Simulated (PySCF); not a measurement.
# One shape, several levels: triplet CH2Se

Aim: a comparison of 6 runs (U-r2SCAN/def2-TZVPP, U-wB97X/def2-TZVPP, UB2PLYP/def2-TZVPP, UB3LYP/def2-TZVPP, UBHLYP/def2-TZVPP, UM06-L/def2-TZVPP) of triplet CH2Se. 

The results are computed with PySCF 2.14.0.

2 further runs of the same task are left out: 2 set aside as unsound or not needed.

### 1 Starting point

The species is CH2Se (4 atoms), meant as a triplet with charge 0. SMILES of the parent species: `C=[Se]`. The shape is that of a PBE0-D4/def2-TZVP optimisation. That shape belongs to the parent species and isn't relaxed for this state.

Bond lengths: C1–Se2 1.741 Å, C1–H3 1.087 Å, C1–H4 1.087 Å. Angles: Se2–C1–H3 121.8°, Se2–C1–H4 121.8°, H3–C1–H4 116.4°.

### 2 A single-point energy at U-r2SCAN/def2-TZVPP (run 1)

job.py

```python
from pyscf import gto, dft

mol = gto.M(
    atom=[
    ('C', (-0.129440, -0.027430, -0.068180)),
    ('Se', (1.384110, 0.293380, 0.729180)),
    ('H', (-0.586530, -1.013730, -0.053570)),
    ('H', (-0.668140, 0.747780, -0.607410)),
],
    spin=2,
    basis='def2-tzvpp',
    max_memory=1860,
    charge=0,
    verbose=4,
)

myscf = dft.UKS(mol)
myscf.xc = 'r2scan'
myscf.grids.level = 5
myscf.conv_tol = 1e-10
myscf.kernel()
if not myscf.converged:
    myscf = myscf.newton().run(myscf.mo_coeff, myscf.mo_occ)

etot = myscf.e_tot
print(f'total energy: {etot:.8f} hartree')
```

Started as:

```
$ OMP_NUM_THREADS=1 python job.py
```

Log:

```text
PySCF version 2.14.0

[... 56 lines left out ...]
[... the frontier-level lines of each cycle are left out ...]
[... 11 lines left out ...]
[... 11 lines left out ...]
[... 11 lines left out ...]
[... 11 lines left out ...]
[... 1 line left out ...]
cycle= 9 E= -2440.7476113448  delta_E= -4.58e-08  |g|= 3.06e-05  |ddm|= 0.000345


cycle= 10 E= -2440.74761134589  delta_E= -1.1e-09  |g|= 7.69e-06  |ddm|= 6.04e-05


cycle= 11 E= -2440.74761134595  delta_E= -6.18e-11  |g|= 1.84e-06  |ddm|= 1.46e-05


Extra cycle  E= -2440.74761134597  delta_E= -1.18e-11  |g|= 1.89e-06  |ddm|= 3.27e-06
converged SCF energy = -2440.74761134597  <S^2> = 2.0104773  2S+1 = 3.0069768
total energy: -2440.74761135 hartree
```

Wall time 54 s (1 thread of Arm Neoverse V1, shared host); peak memory 0.61 GiB.

### 3 The energy at U-wB97X/def2-TZVPP (run 2)

calc.py

```python
from pyscf import gto, dft

mol = gto.Mole()
mol.atom = [
    ('C', (-0.129440, -0.027430, -0.068180)),
    ('Se', (1.384110, 0.293380, 0.729180)),
    ('H', (-0.586530, -1.013730, -0.053570)),
    ('H', (-0.668140, 0.747780, -0.607410)),
]
mol.verbose = 3
mol.spin = 2
mol.charge = 0
mol.basis = 'def2-tzvpp'
mol.max_memory = 1860
mol.build()

mf = dft.UKS(mol, xc='wb97x')
mf.grids.level = 5
mf.conv_tol = 1e-10
mf.kernel()
if not mf.converged:
    mf = mf.newton().run(mf.mo_coeff, mf.mo_occ)

etot = mf.e_tot
print('E(%s) = %.9f' % ('WB97X', etot))
```

Started as:

```
$ OMP_NUM_THREADS=1 python calc.py
```

Log:

```text
WARN: HOMO -0.121165719014598 >= LUMO -0.262186446102152

converged SCF energy = -2440.80206841191  <S^2> = 2.0095321  2S+1 = 3.006348
E(WB97X) = -2440.802068412
```

It took 40 s on 1 thread of Arm Neoverse V1, shared host; peak memory 0.56 GiB.

Runs 3 to 5 aren't shown in full; the table further down has their settings and results.

### 4 A single-point energy at UM06-L/def2-TZVPP (run 6)

calc.py

```python
from pyscf import gto, dft

mol = gto.M(
    atom='C -0.129440 -0.027430 -0.068180; Se 1.384110 0.293380 0.729180; H -0.586530 -1.013730 -0.053570; H -0.668140 0.747780 -0.607410',
    basis='def2-tzvpp',
    spin=2,
    charge=0,
    verbose=4,
    max_memory=1860,
)

calc0 = dft.UKS(mol)
calc0.xc = 'm06-l'
calc0.grids.level = 5
calc0.conv_tol = 1e-10
calc0.kernel()
if not calc0.converged:
    calc0 = calc0.newton().run(calc0.mo_coeff, calc0.mo_occ)

energy = calc0.e_tot
print('Final energy', energy)
```

Started as:

```
$ OMP_NUM_THREADS=1 python calc.py
```

Log:

```text
PySCF version 2.14.0

[... 59 lines left out ...]
[... the frontier-level lines of each cycle are left out ...]
[... 11 lines left out ...]
[... 11 lines left out ...]
[... 11 lines left out ...]
[... 11 lines left out ...]
[... 1 line left out ...]
cycle= 10 E= -2440.69910279786  delta_E= -4.04e-09  |g|= 1.21e-05  |ddm|= 0.000151


cycle= 11 E= -2440.69910279801  delta_E= -1.51e-10  |g|= 2e-06  |ddm|= 3.7e-05


cycle= 12 E= -2440.69910279802  delta_E= -6.37e-12  |g|= 4.73e-07  |ddm|= 5.97e-06


Extra cycle  E= -2440.69910279802  delta_E= 2.73e-12  |g|= 4.74e-07  |ddm|= 9.93e-07
converged SCF energy = -2440.69910279802  <S^2> = 2.0098258  2S+1 = 3.0065434
Final energy -2440.6991027980175
```

Run time: 57 s. Hardware: 1 thread of Arm Neoverse V1, shared host; peak memory 0.61 GiB.

### 5 All runs side by side

```tsv
run	level	frozen core orbitals	energy (Eh)	dipole moment (D)	HOMO energy (eV)	⟨S²⟩	wall time
1	U-r2SCAN/def2-TZVPP	–	-2440.747611	0.49	-4.24	2.010	54 s
2	U-wB97X/def2-TZVPP	–	-2440.802068	0.39	-7.37	2.010	40 s
3	UB2PLYP/def2-TZVPP	10	-2440.363390	0.50	-6.18	2.013	28 s
4	UB3LYP/def2-TZVPP	–	-2440.819614	0.34	-4.83	2.006	25 s
5	UBHLYP/def2-TZVPP	–	-2440.746118	0.46	-6.19	2.011	25 s
6	UM06-L/def2-TZVPP	–	-2440.699103	0.26	-3.98	2.010	57 s
```

### 6 What came out

| quantity | value |
| --- | --- |
| run 6: total energy | -2440.69910 Eh |
| run 6: dipole moment | 0.26 D |
| run 6: HOMO energy (highest over α and β) | -3.98 eV |
| run 6: ⟨S²⟩ | 2.010 |

The dipole moment (its size) runs from 0.26 D (UM06-L/def2-TZVPP) to 0.50 D (UB2PLYP/def2-TZVPP). A double hybrid's value is that of its SCF part. Totals of different functionals can't be ranked against each other. All runs together took 3.8 min, the longest 57 s.
